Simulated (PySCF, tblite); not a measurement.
# C₄H₁₂Ge: bond homolysis

What do calculations give for the bond homolysis of C₄H₁₂Ge (`[CH3][Ge]([CH3])([CH3])[CH3]`)?

Programs: tblite 0.8.0 and PySCF 2.14.0, with routines of our own; each step states its level. All values are computed. Atoms count from 0.

## Step 1: The starting structure

17 atoms, charge 0, multiplicity 1; geometry from: start built from the parent or by distance geometry.

## Step 2: Optimising the geometry with GFN2-xTB

Job settings and geometry (Å):

```
{"job": {"kind": "relax", "xc": "GFN2-xTB", "basis": "xTB"}, "charge": 0, "multiplicity": 1}
C     -0.185100    -1.076000    -1.612000
Ge     0.031000    -0.076500     0.016200
C     -0.068100     1.809000    -0.399300
C     -1.445200    -0.407000     1.197800
C      1.771600    -0.383600     0.836100
H     -0.909300    -0.491000    -2.270900
H     -0.661100    -2.062600    -1.408300
H      0.778000    -1.170400    -2.113700
H      0.732200     2.305000     0.156700
H     -1.068500     2.223900    -0.048700
H      0.021400     1.887500    -1.498900
H     -2.377300    -0.286000     0.604100
H     -1.502900    -1.429500     1.655900
H     -1.499500     0.354200     2.003400
H      2.144900    -1.364800     0.532800
H      2.455900     0.389600     0.416100
H      1.767900    -0.197800     1.913000
```

Started as:

```
$ OMP_NUM_THREADS=1 python redox_run.py task.json out
```

One launch serves the whole session: the jobs run in the order shown.

What it wrote:

```text
step      E/eV     max force
  0    -450.73786    1.997
  1    -450.93772    0.747
  2    -451.00495    0.514
  3    -451.03690    0.422
  4    -451.09657    0.374
  5    -451.11383    0.296
  6    -451.12852    0.403
  7    -451.14363    0.357
  8    -451.15470    0.216
  9    -451.15920    0.105
 10    -451.16084    0.088
 11    -451.16215    0.098
 12    -451.16387    0.110
 13    -451.16572    0.107
 14    -451.16782    0.120
 15    -451.17069    0.165
 16    -451.17507    0.203
 17    -451.18089    0.231
 18    -451.18681    0.238
 19    -451.19095    0.136
 20    -451.19287    0.119
 21    -451.19407    0.082
 22    -451.19508    0.101
 23    -451.19583    0.082
 24    -451.19644    0.081
 25    -451.19700    0.068
 26    -451.19752    0.077
 27    -451.19791    0.063
 28    -451.19814    0.028
 29    -451.19830    0.027
 30    -451.19849    0.053
 31    -451.19885    0.091
 32    -451.19957    0.127
 33    -451.20086    0.140
 34    -451.20277    0.122
 35    -451.20535    0.118
 36    -451.20855    0.101
 37    -451.21171    0.153
 38    -451.21497    0.141
 39    -451.21509    0.152
 40    -451.21702    0.096
 41    -451.21793    0.069
 42    -451.21885    0.080
 43    -451.22059    0.093
 44    -451.22205    0.101
 45    -451.22320    0.083
 46    -451.22379    0.045
 47    -451.22411    0.045
 48    -451.22438    0.043
 49    -451.22472    0.051
 50    -451.22504    0.052
 51    -451.22542    0.053
 52    -451.22617    0.080
 53    -451.22745    0.130
 54    -451.22947    0.171
 55    -451.23171    0.137
 56    -451.23085    0.190
 57    -451.23292    0.158
 58    -451.23407    0.066
 59    -451.23464    0.073
 60    -451.23562    0.129
 61    -451.23663    0.072
 62    -451.23770    0.055
 63    -451.23842    0.050
 64    -451.23884    0.048
 65    -451.23930    0.043
 66    -451.23974    0.032
 67    -451.23990    0.029
 68    -451.23996    0.020
 69    -451.24000    0.017
 70    -451.24008    0.020
 71    -451.24017    0.023
 72    -451.24026    0.023
 73    -451.24032    0.019
 74    -451.24037    0.014
 75    -451.24041    0.014
 76    -451.24046    0.019
 77    -451.24054    0.023
 78    -451.24065    0.027
 79    -451.24078    0.025
 80    -451.24097    0.030
 81    -451.24120    0.035
 82    -451.24144    0.036
 83    -451.24158    0.026
 84    -451.24162    0.026
 85    -451.24166    0.018
 86    -451.24168    0.013
 87    -451.24172    0.012
 88    -451.24174    0.011
 89    -451.24176    0.013
 90    -451.24179    0.018
 91    -451.24185    0.025
 92    -451.24195    0.027
 93    -451.24209    0.026
 94    -451.24223    0.027
 95    -451.24236    0.027
 96    -451.24249    0.033
 97    -451.24260    0.032
 98    -451.24271    0.027
 99    -451.24292    0.019
100    -451.24303    0.016
101    -451.24313    0.017
102    -451.24319    0.015
103    -451.24321    0.011
104    -451.24323    0.008
```

Step by step: (not every step is listed)

```
step  energy from step 0 (eV)  largest force (eV/Å)
   0                   0.0000                1.9974
   1                  -0.1999                0.7468
   2                  -0.2671                0.5137
   3                  -0.2990                0.4218
   4                  -0.3587                0.3736
   5                  -0.3760                0.2959
   6                  -0.3907                0.4032
   7                  -0.4058                0.3568
   8                  -0.4168                0.2157
  17                  -0.4430                0.2309
  26                  -0.4597                0.0767
  35                  -0.4675                0.1184
  44                  -0.4842                0.1013
  53                  -0.4896                0.1305
  62                  -0.4998                0.0555
  71                  -0.5023                0.0229
  80                  -0.5031                0.0305
  89                  -0.5039                0.0125
  98                  -0.5048                0.0269
  99                  -0.5051                0.0189
 100                  -0.5052                0.0163
 101                  -0.5053                0.0173
 102                  -0.5053                0.0150
 103                  -0.5053                0.0112
 104                  -0.5054                0.0081
```

Close pairs (by a distance rule), those that changed most:

```
  bond  before (Å)  after (Å)  change (Å)
Ge1–C3       1.920      1.987      +0.067
C0–Ge1       1.923      1.987      +0.065
 C0–H5       1.141      1.086      -0.054
Ge1–C2       1.933      1.987      +0.054
 C2–H9       1.138      1.086      -0.052
Ge1–C4       1.948      1.987      +0.039
C3–H12       1.122      1.086      -0.036
C4–H15       1.115      1.086      -0.029
```

The end geometry stands in the next job.

## Step 3: Infrared spectrum with GFN2-xTB

Job settings and geometry (Å):

```
{"job": {"kind": "ir", "xc": "GFN2-xTB", "basis": "xTB"}, "charge": 0, "multiplicity": 1}
C     -0.238147    -1.057739    -1.666123
Ge    -0.001923     0.001056    -0.001066
C     -0.072986     1.940169    -0.430051
C     -1.453092    -0.443872     1.281155
C      1.759393    -0.433121     0.810246
H     -1.191794    -0.834242    -2.135415
H     -0.206755    -2.122282    -1.453316
H      0.548974    -0.834753    -2.380315
H      0.066973     2.538024     0.465803
H     -1.031611     2.205458    -0.866135
H      0.705244     2.207628    -1.138685
H     -2.426740    -0.218386     0.856114
H     -1.432429    -1.499129     1.536722
H     -1.345700     0.126792     2.198872
H      1.828096    -1.491233     1.044973
H      2.568529    -0.187103     0.128842
H      1.909972     0.126795     1.728559
```

What it wrote:

```text
mode    cm-1     km/mol
  1      90.7      0.00
  2     110.3      0.00
  3     111.0      0.00
  4     111.4      0.00
  5     151.7      0.00
  6     152.3      0.00
  7     165.4      3.15
  8     165.6      3.13
  9     165.9      3.17
 10     519.0      0.00
 11     581.0     60.45
 12     581.2     60.41
 13     581.6     60.37
 14     708.8      0.00
 15     708.9      0.00
 16     709.5      0.00
 17     801.3      0.30
 18     802.0      0.96
 19     804.6    186.77
 20     805.1    186.77
 21     805.3    185.76
 22    1325.2      3.45
 23    1325.3      3.52
 24    1325.4      3.45
 25    1331.5      0.00
 26    1466.0      0.00
 27    1466.2      0.00
 28    1466.6      0.00
 29    1469.7      0.00
 30    1470.1      0.00
 31    1476.2      0.61
 32    1476.5      0.62
 33    1476.7      0.62
 34    3020.4      0.08
 35    3020.5      0.05
 36    3020.9      0.14
 37    3023.4      1.03
 38    3024.7      9.20
 39    3024.9      4.81
 40    3025.3      6.53
 41    3026.1      0.05
 42    3026.5      0.91
 43    3029.3    117.53
 44    3029.8    117.13
 45    3029.9    115.19
ZPE 376.882  H(298)-E 406.606  G(298)-E 291.887 kJ/mol  S 384.77 J/(mol K)
```

Which atoms move in the most intense modes:

```
cm⁻¹  km/mol                                  atoms
 581    60.5             C4 35 %, C0 23 %, Ge1 20 %
 581    60.4             C2 43 %, Ge1 20 %, C0 16 %
 805   186.8            H7 16 %, H14 12 %, H15 11 %
 805   186.8            H8 17 %, H13 11 %, H11 11 %
 805   185.8                      H5 15 %, H12 13 %
3029   117.5   H16 20 %, H11 16 %, H5 16 %, H9 11 %
3030   117.1            H7 17 %, H13 15 %, H15 11 %
3030   115.2  H12 26 %, H10 17 %, H14 16 %, H6 10 %
```

## Step 4: Optimising the geometry at PBE0-D3(BJ)/def2-SVP

The job, as its differences from that of step 3:

```diff
@@ -1,2 +1,2 @@
-{"job": {"kind": "ir", "xc": "GFN2-xTB", "basis": "xTB"}, "charge": 0, "multiplicity": 1}
+{"job": {"xc": "PBE0", "basis": "def2-SVP", "d3": "d3bj", "grid": 1, "kind": "geom"}, "charge": 0, "multiplicity": 1}
 C     -0.238147    -1.057739    -1.666123
```

What it wrote:

```text
step   0  E = -2235.84863758  max force = 0.016832
step   1  E = -2235.85129196  max force = 0.003835
step   2  E = -2235.85138081  max force = 0.000290
step   3  E = -2235.85138175  max force = 0.000585
step   4  E = -2235.85139079  max force = 0.000185
optimisation converged
```

Wall time 85 s (1 thread of Arm Neoverse N1, shared host); peak memory 0.61 GiB.

Step by step:

```
step  energy from step 0 (eV)  largest force component (eV/Å)
   0                   0.0000                          0.8655
   1                  -0.0722                          0.1972
   2                  -0.0746                          0.0149
   3                  -0.0747                          0.0301
   4                  -0.0749                          0.0095
```

Distances of close pairs at the start and the end, largest changes first:

```
  bond  before (Å)  after (Å)  change (Å)
C0–Ge1       1.987      1.957      -0.030
Ge1–C2       1.987      1.958      -0.030
Ge1–C4       1.987      1.958      -0.030
Ge1–C3       1.987      1.958      -0.029
C2–H10       1.086      1.101      +0.015
 C0–H7       1.086      1.101      +0.015
C3–H11       1.086      1.101      +0.015
C4–H16       1.086      1.101      +0.014
```

The next job starts from the end point, and lists it.

```
                         at the end point                value
rotational constants (GHz, main isotopes)  2.880, 2.879, 2.877
                        dipole moment (D)                 0.00
```

## Step 5: Single point (C₄H₁₂Ge): M06-2X/def2-TZVP

Geometry: PBE0-D3(BJ)/def2-SVP.

Job settings and geometry (Å):

```
{"job": {"kind": "sp", "xc": "M06-2X", "basis": "def2-TZVP", "grid": 3}, "charge": 0, "multiplicity": 1}
C     -0.297357    -1.002107    -1.653958
Ge    -0.001023     0.002101    -0.000428
C     -0.090942     1.920949    -0.377707
C     -1.379488    -0.474160     1.305262
C      1.763490    -0.440515     0.722735
H     -1.275125    -0.754143    -2.093776
H     -0.273201    -2.084997    -1.459167
H      0.481860    -0.769609    -2.395492
H      0.052137     2.508235     0.541844
H     -1.068232     2.187805    -0.807556
H      0.690644     2.211391    -1.095971
H     -2.381703    -0.252403     0.908247
H     -1.335442    -1.546979     1.546289
H     -1.246790     0.093775     2.238459
H      1.833354    -1.515631     0.947071
H      2.556784    -0.186886     0.003515
H      1.951685     0.116978     1.652767
```

What it wrote:

```text
coarse grid: 57800 points
cycle   1  E = -2236.5993659728  dE = -4.943e-01  |g| = 5.615e-01  |ddm| = 2.777e+00
cycle   2  E = -2236.6150438471  dE = -1.568e-02  |g| = 5.192e-01  |ddm| = 6.541e-01
cycle   3  E = -2236.6533893827  dE = -3.835e-02  |g| = 2.397e-02  |ddm| = 2.793e-01
cycle   4  E = -2236.6534666403  dE = -7.726e-05  |g| = 1.357e-02  |ddm| = 3.059e-02
cycle   5  E = -2236.6535010999  dE = -3.446e-05  |g| = 1.361e-03  |ddm| = 1.034e-02
cycle   6  E = -2236.6535014347  dE = -3.348e-07  |g| = 9.783e-05  |ddm| = 1.705e-03
final grid: 194808 points
cycle   7  E = -2236.6548311676  dE = -1.133e-05  |g| = 1.930e-03  |ddm| = 1.919e-02
cycle   8  E = -2236.6548315010  dE = -3.334e-07  |g| = 1.677e-03  |ddm| = 3.081e-03
cycle   9  E = -2236.6548321554  dE = -6.544e-07  |g| = 1.009e-04  |ddm| = 1.162e-03
cycle  10  E = -2236.6548321593  dE = -3.859e-09  |g| = 6.375e-05  |ddm| = 2.410e-04
converged SCF energy = -2236.6548321593
```

Run time: 65 s. Hardware: 1 thread of Arm Neoverse N1, shared host; peak memory 1 GiB.

## Step 6: Optimising the geometry with GFN2-xTB

This step treats C₃H₉Ge radical, labelled `[CH3][Ge]([CH3])[CH3]` (the label fixes atoms and charge, not where charge and spin sit).

Job settings and geometry (Å):

```
{"job": {"kind": "relax", "xc": "GFN2-xTB", "basis": "xTB"}, "charge": 0, "multiplicity": 2}
Ge     0.015200    -0.004000    -0.005700
C     -0.101700     1.929600    -0.400700
C     -1.362000    -0.481800     1.308500
C      1.761000    -0.425900     0.702100
H      0.048900     2.504400     0.553200
H     -1.079200     2.186100    -0.816300
H      0.691100     2.217200    -1.107000
H     -2.370300    -0.243400     0.913300
H     -1.326400    -1.553800     1.545100
H     -1.256100     0.091100     2.243800
H      1.826400    -1.519600     0.940200
H      2.548300    -0.193600     0.003400
H      1.940500     0.119300     1.669400
```

What it wrote:

```text
step      E/eV     max force
  0    -350.11485    2.182
  1    -350.26023    1.101
  2    -350.29728    0.585
  3    -350.30980    0.333
  4    -350.32455    0.199
  5    -350.32981    0.177
  6    -350.33541    0.203
  7    -350.34120    0.202
  8    -350.34670    0.205
  9    -350.35007    0.142
 10    -350.35199    0.133
 11    -350.35352    0.094
 12    -350.35470    0.103
 13    -350.35555    0.094
 14    -350.35657    0.087
 15    -350.35826    0.120
 16    -350.36088    0.146
 17    -350.36394    0.151
 18    -350.36642    0.124
 19    -350.36768    0.076
 20    -350.36820    0.058
 21    -350.36849    0.036
 22    -350.36863    0.029
 23    -350.36868    0.019
 24    -350.36870    0.009
```

The steps of the relaxation:

```
step  energy from step 0 (eV)  largest force (eV/Å)
   0                   0.0000                2.1824
   1                  -0.1454                1.1012
   2                  -0.1824                0.5852
   3                  -0.1950                0.3333
   4                  -0.2097                0.1990
   5                  -0.2150                0.1768
   6                  -0.2206                0.2027
   7                  -0.2264                0.2018
   8                  -0.2319                0.2048
   9                  -0.2352                0.1419
  10                  -0.2371                0.1329
  11                  -0.2387                0.0942
  12                  -0.2398                0.1035
  13                  -0.2407                0.0939
  14                  -0.2417                0.0866
  15                  -0.2434                0.1200
  16                  -0.2460                0.1456
  17                  -0.2491                0.1515
  18                  -0.2516                0.1237
  19                  -0.2528                0.0758
  20                  -0.2534                0.0577
  21                  -0.2536                0.0362
  22                  -0.2538                0.0286
  23                  -0.2538                0.0189
  24                  -0.2538                0.0090
```

Distances of close pairs at the start and the end, largest changes first:

```
  bond  before (Å)  after (Å)  change (Å)
Ge0–C3       1.930      2.031      +0.101
Ge0–C2       1.963      2.031      +0.068
Ge0–C1       1.977      2.031      +0.054
C3–H12       1.125      1.087      -0.038
 C1–H4       1.124      1.087      -0.037
C3–H10       1.121      1.086      -0.036
 C2–H7       1.109      1.085      -0.024
 C2–H9       1.102      1.087      -0.015
```

The next job starts from the end point, and lists it.

## Step 7: Infrared spectrum with GFN2-xTB

Job settings and geometry (Å):

```
{"job": {"kind": "ir", "xc": "GFN2-xTB", "basis": "xTB"}, "charge": 0, "multiplicity": 2}
Ge    -0.031440    -0.101498    -0.173750
C     -0.096569     1.916724    -0.395131
C     -1.382911    -0.483961     1.292884
C      1.763600    -0.446647     0.711915
H      0.059454     2.363597     0.583422
H     -1.058727     2.240959    -0.778754
H      0.680363     2.266096    -1.067746
H     -2.392838    -0.243294     0.976551
H     -1.353190    -1.525450     1.597112
H     -1.123497     0.138686     2.145276
H      1.874668    -1.490261     0.989183
H      2.584480    -0.171844     0.057119
H      1.812304     0.162525     1.610990
```

What it wrote:

```text
mode    cm-1     km/mol
  1      91.4      0.00
  2     115.4      0.04
  3     118.8      0.04
  4     157.6      0.85
  5     157.8      0.83
  6     184.2      0.60
  7     476.0     14.16
  8     515.1     65.55
  9     515.6     65.27
 10     666.4      3.91
 11     666.7      3.85
 12     668.3      0.15
 13     762.5     89.89
 14     763.4     89.42
 15     772.3    114.34
 16    1256.4      8.12
 17    1257.0      8.17
 18    1284.7      0.90
 19    1445.0      0.00
 20    1454.2      0.13
 21    1454.5      0.11
 22    1463.4      2.77
 23    1463.5      2.78
 24    1472.4      0.41
 25    2997.4      0.72
 26    2998.0      0.44
 27    3004.2     71.28
 28    3027.0      1.40
 29    3028.1     16.77
 30    3029.1     18.29
 31    3029.3     19.69
 32    3033.5     65.17
 33    3034.1     68.00
ZPE 277.314  H(298)-E 301.382  G(298)-E 194.065 kJ/mol  S 359.94 J/(mol K)
```

Which atoms move in the most intense modes:

```
cm⁻¹  km/mol                               atoms
 515    65.5          C1 38 %, C3 26 %, Ge0 20 %
 516    65.3          C2 43 %, Ge0 20 %, C3 17 %
 762    89.9  H6 21 %, H8 20 %, H5 16 %, H7 15 %
 763    89.4         H10 24 %, H11 23 %, C3 12 %
 772   114.3          H12 17 %, H9 17 %, H4 16 %
3004    71.3          H4 33 %, H9 33 %, H12 24 %
3034    65.2         H11 33 %, H10 22 %, H6 16 %
3034    68.0  H7 34 %, H5 25 %, H8 17 %, H6 13 %
```

## Step 8: Relaxing the molecule at PBE0-D3(BJ)/def2-SVP

This step treats C₃H₉Ge radical, labelled `[CH3][Ge]([CH3])[CH3]` (the label fixes atoms and charge, not where charge and spin sit).

The job, as its differences from that of step 7:

```diff
@@ -1,2 +1,2 @@
-{"job": {"kind": "ir", "xc": "GFN2-xTB", "basis": "xTB"}, "charge": 0, "multiplicity": 2}
+{"job": {"xc": "PBE0", "basis": "def2-SVP", "d3": "d3bj", "grid": 1, "kind": "geom"}, "charge": 0, "multiplicity": 2}
 Ge    -0.031440    -0.101498    -0.173750
```

What it wrote:

```text
step   0  E = -2195.95570813  max force = 0.027954
step   1  E = -2195.96087682  max force = 0.006366
step   2  E = -2195.96152523  max force = 0.002567
step   3  E = -2195.96179648  max force = 0.001417
step   4  E = -2195.96183425  max force = 0.000813
step   5  E = -2195.96185849  max force = 0.000338
step   6  E = -2195.96186920  max force = 0.000492
step   7  E = -2195.96188253  max force = 0.000615
step   8  E = -2195.96189456  max force = 0.000474
step   9  E = -2195.96190788  max force = 0.000518
step  10  E = -2195.96191556  max force = 0.000387
optimisation converged
```

It took 2.8 min on 1 thread of Arm Neoverse N1, shared host; peak memory 0.5 GiB.

Along the way:

```
step  energy from step 0 (eV)  largest force component (eV/Å)
   0                   0.0000                          1.4375
   1                  -0.1406                          0.3274
   2                  -0.1583                          0.1320
   3                  -0.1657                          0.0729
   4                  -0.1667                          0.0418
   5                  -0.1674                          0.0174
   6                  -0.1677                          0.0253
   7                  -0.1680                          0.0316
   8                  -0.1683                          0.0244
   9                  -0.1687                          0.0266
  10                  -0.1689                          0.0199
```

Distances of close pairs at the start and the end, largest changes first:

```
  bond  before (Å)  after (Å)  change (Å)
Ge0–C1       2.031      1.967      -0.064
Ge0–C3       2.031      1.967      -0.064
Ge0–C2       2.031      1.967      -0.063
 C1–H4       1.087      1.103      +0.016
 C2–H9       1.087      1.103      +0.016
C3–H12       1.087      1.103      +0.016
 C2–H7       1.085      1.100      +0.014
C3–H11       1.085      1.100      +0.014
```

The next job starts from the end point, and lists it.

```
                         at the end point                value
  point group (found at 0.08 Å tolerance)                  C3v
rotational constants (GHz, main isotopes)  4.849, 4.844, 2.907
                        dipole moment (D)                 0.62
                                     ⟨S²⟩                0.751
```

## Step 9: Single point (C3H9Ge radical): M06-2X/def2-TZVP

Geometry: PBE0-D3(BJ)/def2-SVP.

Job settings and geometry (Å):

```
{"job": {"kind": "sp", "xc": "M06-2X", "basis": "def2-TZVP", "grid": 3}, "charge": 0, "multiplicity": 2}
Ge     0.043659    -0.101065     0.058486
C     -0.126730     1.725333    -0.651356
C     -1.377120    -0.430699     1.378841
C      1.800760    -0.310627     0.917636
H     -0.036879     2.450070     0.175472
H     -1.103802     1.869752    -1.134519
H      0.663430     1.937423    -1.385884
H     -2.370642    -0.321598     0.920478
H     -1.294627    -1.444097     1.797664
H     -1.291844     0.295349     2.204750
H      1.917049    -1.324607     1.327018
H      2.611818    -0.130137     0.197342
H      1.900674     0.412429     1.744408
```

What it wrote:

```text
coarse grid: 45208 points
cycle   1  E = -2196.6514494709  dE = -5.643e-01  |g| = 3.597e-01  |ddm| = 1.848e+00
cycle   2  E = -2196.6651423327  dE = -1.369e-02  |g| = 3.388e-01  |ddm| = 4.914e-01
cycle   3  E = -2196.6971576116  dE = -3.202e-02  |g| = 1.950e-02  |ddm| = 1.786e-01
cycle   4  E = -2196.6974678731  dE = -3.103e-04  |g| = 7.023e-03  |ddm| = 4.947e-02
cycle   5  E = -2196.6975039027  dE = -3.603e-05  |g| = 2.706e-03  |ddm| = 1.042e-02
cycle   6  E = -2196.6975101177  dE = -6.215e-06  |g| = 9.190e-04  |ddm| = 6.018e-03
final grid: 151272 points
cycle   7  E = -2196.6984032628  dE = -8.176e-06  |g| = 8.434e-04  |ddm| = 9.648e-03
cycle   8  E = -2196.6984036217  dE = -3.590e-07  |g| = 6.471e-04  |ddm| = 1.444e-03
cycle   9  E = -2196.6984038339  dE = -2.122e-07  |g| = 1.365e-04  |ddm| = 4.936e-04
cycle  10  E = -2196.6984038618  dE = -2.787e-08  |g| = 7.203e-05  |ddm| = 3.210e-04
cycle  11  E = -2196.6984038675  dE = -5.770e-09  |g| = 2.459e-05  |ddm| = 1.250e-04
converged SCF energy = -2196.6984038675
```

Wall time 73 s (1 thread of Arm Neoverse N1, shared host); peak memory 0.88 GiB.

(Part 1 of 2 ends here.)
